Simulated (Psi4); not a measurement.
**MP2/cc-pVDZ (density fitting, density fitting for correlation, sweep point 1) run of C2H6AlF (SMILES [CH3][Al]([CH3])[F])**

What is the vertical singlet–triplet gap of C2H6AlF at MP2/cc-pVDZ (density fitting, density fitting for correlation, sweep point 1)? 

Program for the calculation: Psi4 1.11.

**1. Starting point**

C2H6AlF: 10 atoms, total charge 0, spin state singlet. As SMILES, `[CH3][Al]([CH3])[F]`. The coordinates come from a PBE0-D4/def2-TZVP relaxation.

Bond lengths: C1–Al2 1.943 Å, Al2–C3 1.942 Å, Al2–F4 1.659 Å, C1–H5 1.092 Å, C1–H6 1.095 Å, C1–H7 1.095 Å, C3–H8 1.095 Å, C3–H9 1.093 Å, C3–H10 1.095 Å. Some angles: C1–Al2–C3 126.3°, C1–Al2–F4 117.4°, C3–Al2–F4 116.3°, Al2–C1–H5 112.4°, Al2–C1–H6 110.9°, Al2–C1–H7 111.1°, Al2–C3–H8 110.9°, Al2–C3–H9 112.6°, Al2–C3–H10 110.9°, H5–C1–H6 107.9°.

**2. The energy at MP2/cc-pVDZ (density fitting, density fitting for correlation, sweep point 1)**

Input file input.dat:

```
memory 1600 mb

molecule {
  C     -0.566700     1.412600    -0.858500
  Al    -0.288600    -0.445300    -0.364300
  C      0.794700    -1.093100     1.112200
  F     -1.047300    -1.600600    -1.281300
  H     -1.184400     1.517100    -1.752900
  H     -1.054000     1.963400    -0.046800
  H      0.387100     1.917300    -1.043800
  H      0.189400    -1.676700     1.813200
  H      1.269800    -0.283800     1.672000
  H      1.583200    -1.762300     0.753400
  symmetry c1
}

set {
  basis cc-pVDZ
  puream true
  scf_type df
  num_frozen_docc 0
}

energy("mp2")
```

Launch:

```sh
psi4 -i input.dat -o output.dat -n 1
```

output.dat:

```text
[...]
  Running in c1 symmetry.
[...]
  Nuclear repulsion =  153.324374710563518
[...]
  Multiplicity = 1
[...]
  Nalpha       = 20
  Nbeta        = 20
[...]
    Number of basis functions: 90
[...]
   @DF-RHF iter   1:  -420.50646951183757   -1.10471e+00   6.44326e-03 ADIIS/DIIS
[...]
   @DF-RHF iter  10:  -420.67866901106868   -2.98428e-11   9.09567e-09 DIIS
[...]
    Orbital Energies [Eh]
    ---------------------
    Doubly Occupied:
       1A    -58.478232     2A    -26.237443     3A    -11.204512
       4A    -11.204224     5A     -4.895766     6A     -3.210961
       7A     -3.210083     8A     -3.207441     9A     -1.521206
      10A     -0.930915    11A     -0.920724    12A     -0.652504
      13A     -0.604428    14A     -0.599650    15A     -0.551228
      16A     -0.545279    17A     -0.539945    18A     -0.538031
      19A     -0.481536    20A     -0.404173
[...]
  @DF-RHF Final Energy:  -420.67866901106868
   => Energetics <=
    Nuclear Repulsion Energy =            153.3243747105635180
    One-Electron Energy =                -888.1295211947558528
    Two-Electron Energy =                 314.1264774731237139
    Total Energy =                       -420.6786690110686777
[...]
 Multipole Moments:
 ------------------------------------------------------------------------------------
     Multipole            Electronic (a.u.)      Nuclear  (a.u.)        Total (a.u.)
 ------------------------------------------------------------------------------------
 L = 1.  Multiply by 2.5417464519 to convert [e a0] to [Debye]
 Dipole X            :         -3.1531780            3.5448471            0.3916691
 Dipole Y            :         -4.7227542            5.3152959            0.5925417
 Dipole Z            :         -3.8487623            4.3220312            0.4732689
 Magnitude           :                                                    0.8535185
[...]
```

Run time: 3.3 s. Hardware: 1 thread of AMD EPYC 9R45 (Zen 5), shared host; peak memory 0.28 GiB.

**3. The triplet at the same level**

Input file job.dat:

```
memory 1.6 GB

molecule mol {
  0 3
  C     -0.566700     1.412600    -0.858500
  Al    -0.288600    -0.445300    -0.364300
  C      0.794700    -1.093100     1.112200
  F     -1.047300    -1.600600    -1.281300
  H     -1.184400     1.517100    -1.752900
  H     -1.054000     1.963400    -0.046800
  H      0.387100     1.917300    -1.043800
  H      0.189400    -1.676700     1.813200
  H      1.269800    -0.283800     1.672000
  H      1.583200    -1.762300     0.753400
  symmetry c1
}

set reference uhf
set puream true
set scf_type df
set num_frozen_docc 0
set maxiter 100

result, w = energy("mp2/cc-pVDZ", return_wfn=True)
```

Launch:

```sh
psi4 -i job.dat -o job.out -n 1
```

job.out:

```text
[...]
  Running in c1 symmetry.
[...]
  Nuclear repulsion =  153.324374710563518
[...]
  Multiplicity = 3
[...]
  Nalpha       = 21
  Nbeta        = 19
[...]
    Number of basis functions: 90
[...]
   @DF-UHF iter   1:  -420.31432523395870   -9.12565e-01   5.39655e-03 ADIIS/DIIS
[...]
   @DF-UHF iter  23:  -420.44800727559254    9.09495e-13   5.75671e-09 DIIS
[...]
   @S^2 Observed:                2.033575515E+00
[...]
    Orbital Energies [Eh]
    ---------------------
    Alpha Occupied:
       1A    -58.466953     2A    -26.209781     3A    -11.291825
       4A    -11.286319     5A     -4.887444     6A     -3.206124
       7A     -3.205706     8A     -3.200356     9A     -1.496985
      10A     -1.006695    11A     -0.994831    12A     -0.639617
      13A     -0.610364    14A     -0.609370    15A     -0.605143
      16A     -0.598039    17A     -0.586207    18A     -0.574854
      19A     -0.554636    20A     -0.503336    21A     -0.139812
    Alpha Virtual:
      22A      0.080523    23A      0.173171    24A      0.176472
      25A      0.219181    26A      0.221654    27A      0.227474
[...]
  @DF-UHF Final Energy:  -420.44800727559254
   => Energetics <=
    Nuclear Repulsion Energy =            153.3243747105635180
    One-Electron Energy =                -887.3136231253902224
    Two-Electron Energy =                 313.5412411392342165
    Total Energy =                       -420.4480072755925448
  UHF NO Occupations:
  HONO-2 :   19  A 1.9853303
  HONO-1 :   20  A 1.0000000
  HONO-0 :   21  A 1.0000000
  LUNO+0 :   22  A 0.0146697
  LUNO+1 :   23  A 0.0006169
[...]
 Multipole Moments:
 ------------------------------------------------------------------------------------
     Multipole            Electronic (a.u.)      Nuclear  (a.u.)        Total (a.u.)
 ------------------------------------------------------------------------------------
 L = 1.  Multiply by 2.5417464519 to convert [e a0] to [Debye]
 Dipole X            :         -2.6310839            3.5448471            0.9137632
 Dipole Y            :         -4.1466882            5.3152959            1.1686077
 Dipole Z            :         -3.3572449            4.3220312            0.9647863
 Magnitude           :                                                    1.7695818
[...]
```

Run time: 4.2 s. Hardware: 1 thread of AMD EPYC 9R45 (Zen 5), shared host; peak memory 0.29 GiB.

**4. Outcome**

At MP2/cc-pVDZ (density fitting, density fitting for correlation, sweep point 1):

```
                                                           quantity          value
                                              singlet: total energy  -421.23830 Eh
                       singlet: HOMO energy (Hartree–Fock orbitals)      -11.00 eV
                       singlet: LUMO energy (Hartree–Fock orbitals)        2.45 eV
                     singlet: HOMO–LUMO gap (Hartree–Fock orbitals)       13.45 eV
                                        singlet: correlation energy     -559.6 mEh
                                              triplet: total energy  -421.00320 Eh
triplet: HOMO energy (Hartree–Fock orbitals) (highest over α and β)       -3.80 eV
 triplet: LUMO energy (Hartree–Fock orbitals) (lowest over α and β)       -2.65 eV
                                        triplet: correlation energy     -555.2 mEh
                         triplet: ⟨S²⟩ of the reference determinant          2.034
                   vertical energy of the triplet above the singlet       6.397 eV
```

What this shows: At this shape the triplet lies 6.40 eV (617 kJ/mol) above the singlet.
